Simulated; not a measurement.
# WF2: energy against volume, part 2 of 4

Aim, for WF2: follow energy and moments against volume.

DFT PBE+U, scalar-relativistic, plane waves, PAW. The steps go on from the part before.

## 3. V/V0 = 1, start: large parallel starting moments

Input file input.yaml:

```yaml
crystal:
  lattice:
    - [0.0, 2.6797043382, 2.6797043382]
    - [2.6797043382, 0.0, 2.6797043382]
    - [2.6797043382, 2.6797043382, 0.0]
  atoms:
    - { symbol: W, position: [0.0, 0.0, 0.0], spin: 2.5 }
    - { symbol: F, position: [0.25, 0.25, 0.25] }
    - { symbol: F, position: [0.75, 0.75, 0.75] }
basis:
  ecutwfc: 420
kpoints:
  mp_grid: { grid: [10, 10, 10] }
hamiltonian:
  xc: pbe
  hubbard: { sites: [{ species: W, l: d, u_eff: 6.2 }] }
scf:
  occupations: { method: gaussian, width: 0.02 }
output:
  forces: true
  stress: true
  eigenvalues: true
  populations: true
magnetization:
  spin_polarized: true
```

Command:

```sh
$ dft run input.yaml --threads 1 --pin off --max-ram 2560MiB --backend cpu --events-out ev --progress --plain --runs-dir out
```

The program printed:

```text
Warning: RAYON_NUM_THREADS=1 ignored (pool sized by the plan → 1); use --threads N
W: projections on atomic orbitals take those of the free atom [Kr 4d10 4f14] 5s2 5p6 5d4 6s2, of charge +0.00 (hamiltonian.pseudopotentials.projection_atoms); the dataset's partial waves leave at most 6.5e-5 of an orbital's norm unspanned inside its sphere
F: projections on atomic orbitals take those of the free atom [He] 2s2 2p5, of charge +0.00 (hamiltonian.pseudopotentials.projection_atoms); the dataset's partial waves leave at most 1.6e-8 of an orbital's norm unspanned inside its sphere
Engine: dft, x86_64-unknown-linux-gnu
Pseudopotentials: kind: paw
Pseudopotential: W, paw, valence charge 14, recommended cutoff 420 eV (normal), W.paw
Pseudopotential: F, paw, valence charge 7, recommended cutoff 420 eV (normal), F.paw
Functional definition: PBE
  parameter kappa = 0.804
  parameter beta = 0.06672455060314922
  exchange = pbe_x(kappa = kappa, mu = beta*pi^2/3)
  correlation = pbe_c(beta = beta)
Crystal: 3 atoms, lattice volume = 38.485 Å³
Basis set: ecut = 420 eV, 749 PW (Γ), exchange–correlation on 54×54×54 points (8 copies of the dense FFT grid, shifted against one another)
Bands: 20, of which v1, the nominal top of the filled ones, is band 14 counted from 1 (13 counted from 0)
Symmetry: 48 space group operations
Space group: Fm-3m (ITA 225), of the structure as read, at distance tolerance 3.4e-5 Å
Magnetic group: BNS 225.116 (UNI 1618), of the structure as read, at distance tolerance 3.4e-5 Å
k-points: 47 of 1000
Non-local potential: W, projectors of the file, l = 0: 3, l = 1: 2, l = 2: 2, l = 3: 1
Non-local potential: F, projectors of the file, l = 0: 2, l = 1: 2, l = 2: 1
PAW form: soft (Blöchl's): semilocal exchange-correlation on the pseudo side does not see the compensation charge
PAW one-centre angular grid: W, 590 points (default); XC on 64 Gauss nodes
PAW one-centre angular grid: F, 110 points (default); XC on 64 Gauss nodes
Initial density: superposition of atomic densities (chi_scale 0.1, normalization cell, long waves kept (reshape's long-wave potential 0.00 eV rms))
Starting moments: Σ|m| = 2.5 μB on 1 of 3 sites
Initial wavefunctions: pseudopotential atomic-orbital guess
Functional: x = pbe(κ = 0.804, μ = 0.2195149727645171), c = pbe(β = 0.06672455060314922)
SCF iter   1: F=—  HF=-11993.760387 eV  |F-HF|=—  |Δ(HF+E_count)|=         —  Δρ=8.57e-2 (↑8.57e-2 ↓7.20e-2)  dr2=6.91e0  dr2_m=7.75e-1  M=3.998 μB ∫|m|=3.998 μB  β_m=1.00  ethr=3.10e-3  ⟨swp⟩=6.0  Hψ=8004  notcnv=0
preconditioner: auto → Kerker (q_TF=auto, 2.587 Å⁻¹)  [metal: Δε(μ)=0.013 eV  Ē_g=13.745 eV  σ=0.020 eV  W_gap=0.32  n_scr=14 (ndim 8)  ℏωp=26.8 eV  f_vac=0.013  D(μ)=3.59/eV (n_scr^D=58)]
spin=Collinear: Kerker preconditioning applied to the charge; magnetization (m = ρ↑ − ρ↓) channel mixes plain (no charge-response kernel on spin).
SCF iter   2: F=—  HF=-11993.864275 eV  |F-HF|=—  |Δ(HF+E_count)|=   1.04e-1  Δρ=3.69e-2 (↑3.69e-2 ↓2.76e-2)  dr2=2.22e0  dr2_m=3.07e-2  M=4.000 μB ∫|m|=4.067 μB  β_m=1.00  ethr=3.10e-3  ⟨swp⟩=2.8  Hψ=4285  notcnv=0  defer=95
preconditioner: auto → none  [insulator: Δε(μ)=0.024 eV  Ē_g=14.927 eV  σ=0.020 eV  W_gap=0.60  n_scr=14 (ndim 8)  ℏωp=26.8 eV  f_vac=0.013  D(μ)=2.09/eV (n_scr^D=14)  ε∞_Penn≈4.2]
SCF iter   3: F=—  HF=-11993.447650 eV  |F-HF|=—  |Δ(HF+E_count)|=   4.17e-1  Δρ=1.20e-2 (↑9.99e-3 ↓1.20e-2)  dr2=1.89e-1  dr2_m=6.57e-3  M=3.999 μB ∫|m|=4.052 μB  β_m=0.30  ethr=3.10e-3  ⟨swp⟩=2.9  Hψ=3657  notcnv=0  defer=95
SCF iter   4: F=—  HF=-11993.519636 eV  |F-HF|=—  |Δ(HF+E_count)|=   7.20e-2  Δρ=7.83e-3 (↑7.83e-3 ↓4.81e-3)  dr2=8.21e-3  dr2_m=1.06e-2  M=3.998 μB ∫|m|=4.042 μB  β_m=0.30  ethr=6.74e-4  ⟨swp⟩=2.6  Hψ=3613  notcnv=0  defer=93
SCF iter   5: F=—  HF=-11993.589776 eV  |F-HF|=—  |Δ(HF+E_count)|=   7.01e-2  Δρ=4.17e-3 (↑4.17e-3 ↓3.56e-3)  dr2=7.84e-4  dr2_m=4.90e-3  M=3.998 μB ∫|m|=4.050 μB  β_m=0.30  ethr=2.93e-5  ⟨swp⟩=2.1  Hψ=3591  notcnv=0  defer=93
SCF iter   6: F=—  HF=-11993.623863 eV  |F-HF|=—  |Δ(HF+E_count)|=   3.41e-2  Δρ=2.73e-3 (↑2.73e-3 ↓2.62e-3)  dr2=4.31e-5  dr2_m=2.50e-3  M=3.998 μB ∫|m|=4.055 μB  β_m=0.30  ethr=2.80e-6  ⟨swp⟩=2.4  Hψ=3822  notcnv=0  defer=91
SCF iter   7: F=—  HF=-11993.640779 eV  |F-HF|=—  |Δ(HF+E_count)|=   1.69e-2  Δρ=1.96e-3 (↑1.96e-3 ↓1.91e-3)  dr2=2.93e-5  dr2_m=1.31e-3  M=3.998 μB ∫|m|=4.060 μB  β_m=0.30  ethr=1.54e-7  ⟨swp⟩=2.0  Hψ=3299  notcnv=0  defer=91
Mixer restart at iter 7: flushing history
spin-set hold released at iteration 7 (site moments contracting): the magnetisation degrees of freedom join the quasi-Newton model from the next iteration; the mixer history was flushed
SCF iter   8: F=—  HF=-11993.649181 eV  |F-HF|=—  |Δ(HF+E_count)|=   8.40e-3  Δρ=1.46e-3 (↑1.46e-3 ↓1.39e-3)  dr2=1.85e-5  dr2_m=7.12e-4  M=3.998 μB ∫|m|=4.063 μB  β_m=0.65  ethr=1.04e-7  ⟨swp⟩=2.0  Hψ=3186  notcnv=0  defer=91
SCF iter   9: F=—  HF=-11993.657567 eV  |F-HF|=—  |Δ(HF+E_count)|=   8.39e-3  Δρ=3.08e-4 (↑2.43e-4 ↓3.08e-4)  dr2=1.89e-6  dr2_m=2.63e-5  M=3.998 μB ∫|m|=4.075 μB  β_m=0.82  ethr=6.60e-8  ⟨swp⟩=2.9  Hψ=4135  notcnv=0  defer=91
SCF iter  10: F=—  HF=-11993.657580 eV  |F-HF|=—  |Δ(HF+E_count)|=   1.24e-5  Δρ=1.48e-4 (↑1.48e-4 ↓3.10e-5)  dr2=3.32e-6  dr2_m=2.74e-6  M=3.998 μB ∫|m|=4.076 μB  β_m=0.91  ethr=6.74e-9  ⟨swp⟩=2.1  Hψ=3310  notcnv=0  defer=90
SCF iter  11: F=—  HF=-11993.657583 eV  |F-HF|=—  |Δ(HF+E_count)|=   3.25e-6  Δρ=1.15e-4 (↑9.90e-5 ↓1.15e-4)  dr2=1.10e-5  dr2_m=3.86e-8  M=3.998 μB ∫|m|=4.077 μB  β_m=0.65  ethr=6.74e-9  ⟨swp⟩=2.9  Hψ=3261  notcnv=0  defer=90
SCF iter  12: F=—  HF=-11993.657580 eV  |F-HF|=—  |Δ(HF+E_count)|=   3.10e-6  Δρ=1.70e-5 (↑1.70e-5 ↓4.00e-6)  dr2=1.43e-7  dr2_m=1.75e-8  M=3.998 μB ∫|m|=4.077 μB  β_m=0.57  ethr=6.74e-9  ⟨swp⟩=2.0  Hψ=2728  notcnv=0  defer=90
SCF iter  13: F=-11993.657580 eV  HF=-11993.657580 eV  |F-HF|=6.64e-10  |Δ(HF+E_count)|=   3.44e-8  Δρ=2.78e-6 (↑2.78e-6 ↓1.48e-6)  dr2=2.51e-9  dr2_m=1.10e-9  M=3.998 μB ∫|m|=4.077 μB  ethr=3.57e-10  ⟨swp⟩=7.9  Hψ=6838  notcnv=0
SCF 1 converged in 13 iterations: F = -11993.657580 eV  dr2 = 2.51e-9
Symmetry: 12 space group operations
k-points: 116 of 1000
Initial density: read from a saved state, or passed on in memory by an earlier SCF of this step, an earlier step, the calling program or the single point that the run made first
Starting moments: Σ|m| = 2.5 μB on 1 of 3 sites; this step starts from the density that it was given
SCF iter   1: F=—  HF=-11994.334177 eV  |F-HF|=—  |Δ(HF+E_count)|=         —  Δρ=4.60e-2 (↑4.60e-2 ↓3.30e-5)  dr2=3.85e-1  dr2_m=1.87e-1  M=4.000 μB ∫|m|=4.002 μB  ethr=3.57e-6  ⟨swp⟩=1.0  Hψ=34112  notcnv=0
preconditioner: auto → none  [insulator: Δε(μ)=0.024 eV  Ē_g=16.402 eV  σ=0.020 eV  W_gap=0.59  n_scr=14 (ndim 8)  ℏωp=26.8 eV  f_vac=0.051  D(μ)=0.43/eV (n_scr^D=0)  ε∞_Penn≈3.7]
SCF iter   2: F=—  HF=-11994.392623 eV  |F-HF|=—  |Δ(HF+E_count)|=         —  Δρ=5.23e-3 (↑3.85e-3 ↓5.23e-3)  dr2=1.79e-2  dr2_m=8.64e-4  M=3.999 μB ∫|m|=4.001 μB  ethr=3.57e-6  ⟨swp⟩=1.0  Hψ=29017  notcnv=0
preconditioner: auto → Kerker (q_TF=auto, 2.587 Å⁻¹)  [metal: Δε(μ)=0.020 eV  Ē_g=16.102 eV  σ=0.020 eV  W_gap=0.49  n_scr=14 (ndim 8)  ℏωp=26.8 eV  f_vac=0.056  D(μ)=0.26/eV (n_scr^D=0)]
spin=Collinear: Kerker preconditioning applied to the charge; magnetization (m = ρ↑ − ρ↓) channel mixes plain (no charge-response kernel on spin).
SCF iter   3: F=—  HF=-11994.385609 eV  |F-HF|=—  |Δ(HF+E_count)|=   7.01e-3  Δρ=7.66e-4 (↑7.66e-4 ↓6.87e-4)  dr2=5.15e-4  dr2_m=8.10e-5  M=4.000 μB ∫|m|=4.002 μB  ethr=3.57e-6  ⟨swp⟩=1.0  Hψ=15036  notcnv=0
SCF iter   4: F=—  HF=-11994.385456 eV  |F-HF|=—  |Δ(HF+E_count)|=   1.53e-4  Δρ=1.69e-4 (↑1.69e-4 ↓4.26e-5)  dr2=6.99e-6  dr2_m=2.00e-6  M=4.000 μB ∫|m|=4.002 μB  ethr=1.84e-6  ⟨swp⟩=1.0  Hψ=11918  notcnv=0
SCF iter   5: F=—  HF=-11994.385455 eV  |F-HF|=—  |Δ(HF+E_count)|=   1.24e-6  Δρ=1.88e-5 (↑1.36e-5 ↓1.88e-5)  dr2=6.68e-8  dr2_m=5.91e-8  M=4.000 μB ∫|m|=4.002 μB  ethr=3.57e-10  ⟨swp⟩=1.5  Hψ=13805  notcnv=0
SCF iter   6: F=-11994.385455 eV  HF=-11994.385455 eV  |F-HF|=3.26e-10  |Δ(HF+E_count)|=   6.44e-9  Δρ=2.23e-6 (↑2.23e-6 ↓4.27e-7)  dr2=6.38e-10  dr2_m=5.70e-10  M=4.000 μB ∫|m|=4.002 μB  ethr=2.39e-10  ⟨swp⟩=1.0  Hψ=12432  notcnv=0
SCF iter   7: F=-11994.385455 eV  HF=-11994.385455 eV  |F-HF|=3.33e-10  |Δ(HF+E_count)|=  1.27e-11  Δρ=2.23e-6 (↑2.23e-6 ↓4.34e-7)  dr2=6.41e-10  dr2_m=5.73e-10  M=4.000 μB ∫|m|=4.002 μB  ethr=2.28e-12  ⟨swp⟩=1.0  Hψ=15222  notcnv=0
SCF 2 converged in 7 iterations: F = -11994.385455 eV  dr2 = 6.41e-10
iter 1 solved again at ethr=2.48e-8 eV; its pass at ethr=3.10e-3 eV (dr2=6.94e-6 eV) is discarded
SCF iter   1: F=—  HF=-11994.385455 eV  |F-HF|=—  |Δ(HF+E_count)|=         —  Δρ=2.27e-6 (↑2.27e-6 ↓5.80e-7)  dr2=5.59e-10  dr2_m=6.41e-10  M=4.000 μB ∫|m|=4.002 μB  β_m=0.30  ethr=2.48e-8  ⟨swp⟩=3.6  Hψ=34287  notcnv=0
eigensolver tolerance schedule: the retry pair's looser diagonalisation over-reported the residual by 12407.55 of it (diagonalisation noise at 0.11 of the residual, at the tolerance the schedule requests for it); recorded, not acted on — ethr = c·dr2/N_el stays at c = 1.0e-1
preconditioner: auto → none  [insulator: Δε(μ)=0.032 eV  Ē_g=16.144 eV  σ=0.020 eV  W_gap=0.71  n_scr=14 (ndim 8)  ℏωp=26.8 eV  f_vac=0.058  D(μ)=0.32/eV (n_scr^D=0)  ε∞_Penn≈3.7]
SCF iter   2: F=-11994.385455 eV  HF=-11994.385455 eV  |F-HF|=1.09e-10  |Δ(HF+E_count)|=   2.25e-8  Δρ=1.21e-6 (↑1.21e-6 ↓7.56e-7)  dr2=4.79e-11  dr2_m=3.28e-10  M=4.000 μB ∫|m|=4.002 μB  ethr=2.00e-12  ⟨swp⟩=5.3  Hψ=16335  notcnv=0
SCF 3 converged in 2 iterations: F = -11994.385455 eV  dr2 = 4.79e-11
Symmetry: 4 space group operations
k-points: 282 of 1000
Initial wavefunctions: those read from a saved state, or passed on in memory by an earlier step or the calling program
iter 1 solved again at ethr=1.00e-12 eV; its pass at ethr=3.57e-6 eV (dr2=4.85e-11 eV) is discarded
SCF iter   1: F=—  HF=-11994.385455 eV  |F-HF|=—  |Δ(HF+E_count)|=         —  Δρ=1.21e-6 (↑1.21e-6 ↓7.53e-7)  dr2=4.85e-11  dr2_m=3.28e-10  M=4.000 μB ∫|m|=4.002 μB  ethr=1.00e-12  ⟨swp⟩=1.0  Hψ=64649  notcnv=0
SCF iter   2: F=—  HF=-11994.385441 eV  |F-HF|=—  |Δ(HF+E_count)|=   1.45e-5  Δρ=9.76e-5 (↑9.76e-5 ↓6.92e-5)  dr2=6.28e-6  dr2_m=1.67e-7  M=4.000 μB ∫|m|=4.002 μB  ethr=3.57e-6  ⟨swp⟩=1.0  Hψ=44703  notcnv=0
SCF iter   3: F=—  HF=-11994.385455 eV  |F-HF|=—  |Δ(HF+E_count)|=   1.45e-5  Δρ=8.46e-6 (↑8.46e-6 ↓5.15e-6)  dr2=4.23e-8  dr2_m=2.54e-9  M=4.000 μB ∫|m|=4.002 μB  ethr=3.57e-10  ⟨swp⟩=1.2  Hψ=24981  notcnv=0
SCF iter   4: F=-11994.385455 eV  HF=-11994.385455 eV  |F-HF|=1.82e-12  |Δ(HF+E_count)|=  9.59e-10  Δρ=7.87e-8 (↑6.00e-8 ↓7.87e-8)  dr2=2.43e-12  dr2_m=7.62e-13  M=4.000 μB ∫|m|=4.002 μB  ethr=2.00e-10  ⟨swp⟩=1.0  Hψ=24843  notcnv=0
an SCF along what the orbitals of the run's state read of its open shells (or to have them read: on a GPU, or by another smearing), with 44 of the crystal's symmetry operations given up (282 k-points in place of 47), reached no lower state that the run goes on to. This is no proof of a minimum
SCF converged after 2 iterations
Magnetization: 4.0000 μB (16.0000 up, 12.0000 down)
Absolute magnetization: 4.0028 μB (∫|ρ↑−ρ↓|, with the PAW one-centre terms)
Spin contamination: 0.0119 ħ² per cell (⟨S²⟩ above its minimum at these occupations)
Per-site moments (μB) at R_I (Å): [(2.3776488989854463, 0.9572854629989338), (0.10744068313724729, 0.957285462998934), (0.1074406831372476, 0.9572854629989338)]
Free energy (F): -11994.385455 eV
Harris-Foulkes:  -11994.385455 eV  (|F-HF|=1.09e-10)
Internal energy: -11994.385390 eV  (E = F + TS)
E sigma→0 (E₀):  -11994.385423 eV
Entropy (-TS):   -0.000065 eV (-0.022 meV/atom)
Fermi energy:    12.653789 eV
--- Per-component energies (eV) ---
  E_band       = -227.526945
  E_kinetic    = 872.439214
  E_local      = -1967.033646  (includes V_loc(G=0)·N_el)
  E_nonlocal   = 154.147854
  E_hartree    = 713.564678
  E_xc         = -425.475334
  E_vxc        = -442.042620  (∫ρ·V_xc dr)
  E_hubbard    = 1.435721  (on-site DFT+U / exact-exchange correction)
  E_vhub       = -10.693839  (the Hubbard potential's part of the band-sum identity)
  E_paw        = -8966.858324  (= ΣΔE_a)
  E_vpaw       = -261.477053  (= ΣTr[D̂ρ^β])
  E_aug_tail   = 0.004034  (compensation charges beyond the density's cutoff)
  E_ewald      = -2376.609589
  E_smearing   = -0.000065  (= −TS)
  E_closure    = -0.000000  (closes the sum)
  Σ components = -11994.385455   (vs F -11994.385455, Δ=0.00e0)
--- Forces (eV/Å), atoms counted from 1 ---
  atom   1  W      0.00000000    -0.00000000    -0.00000000
  atom   2  F     -0.76648639    -0.76648639    -0.76648639
  atom   3  F      0.76648639     0.76648639     0.76648639
  max |Σ_I F_I| component: 2.22e-16 eV/Å
--- Stress (GPa, compression-positive) ---
       25.543691     -11.412541     -11.412541
      -11.412541      25.543691     -11.412541
      -11.412541     -11.412541      25.543691
  P = ⅓ Tr σ = 25.5437 GPa (255.437 kbar)
--- Band table (eV; the first three rows and the last of 232) ---
  k-point 0 ↑: bands = ["-62.0909", "-26.9386", "-26.5179", "-26.5179", "-13.6737", "-12.5289", "2.6696", "2.6696", "4.0891", "6.2353", "6.2998", "6.2998", "8.2498", "8.2498", "11.1080", "12.8395", "12.8395", "16.6908", "21.8209", "21.8387"]
  k-point 1 ↑: bands = ["-62.0907", "-26.9406", "-26.5263", "-26.5190", "-13.6280", "-12.5793", "2.7411", "2.8408", "4.1401", "6.0389", "6.0882", "6.1299", "8.3885", "8.4051", "11.4859", "12.6651", "12.7627", "16.6262", "21.1052", "22.0463"]
  k-point 2 ↑: bands = ["-62.0910", "-26.9459", "-26.5479", "-26.5219", "-13.5139", "-12.7040", "2.9264", "3.3064", "4.2677", "5.5256", "5.7604", "5.8089", "8.6455", "8.6794", "11.7741", "12.5685", "12.8271", "16.4729", "19.8084", "22.6646"]
  k-point 115 ↓: bands = ["-60.5376", "-25.2856", "-24.2677", "-24.2677", "-12.8040", "-12.7615", "4.8203", "5.1522", "5.2821", "5.2821", "5.7486", "5.7486", "16.6168", "17.3667", "17.3667", "17.4963", "18.3490", "18.9796", "18.9796", "26.3438"]
Occupation matrices written to <dir>
--- Löwdin populations: 3 sites ---
  site symbol       q [e]    m [muB]
     0      W     12.7926     3.8288
     1      F      7.5547     0.0683
     2      F      7.5547     0.0683
  spilling = 0.003498 (of n_electrons = 28.000000)
```

Wall time 3.7 min (1 thread of AMD EPYC (Zen 3), shared host); peak memory 1.3 GiB.

This run gives -3998.1285 eV/atom at zero smearing, pressure 25.54 GPa, largest force 1.328 eV/Å and no gap on the mesh. Site moments in spheres: W +2.38, F +0.11 (×2) μB; cell moment 4.00 μB. The log warns that the count of filled bands differs between k-points.

[end of part 2 of 4]
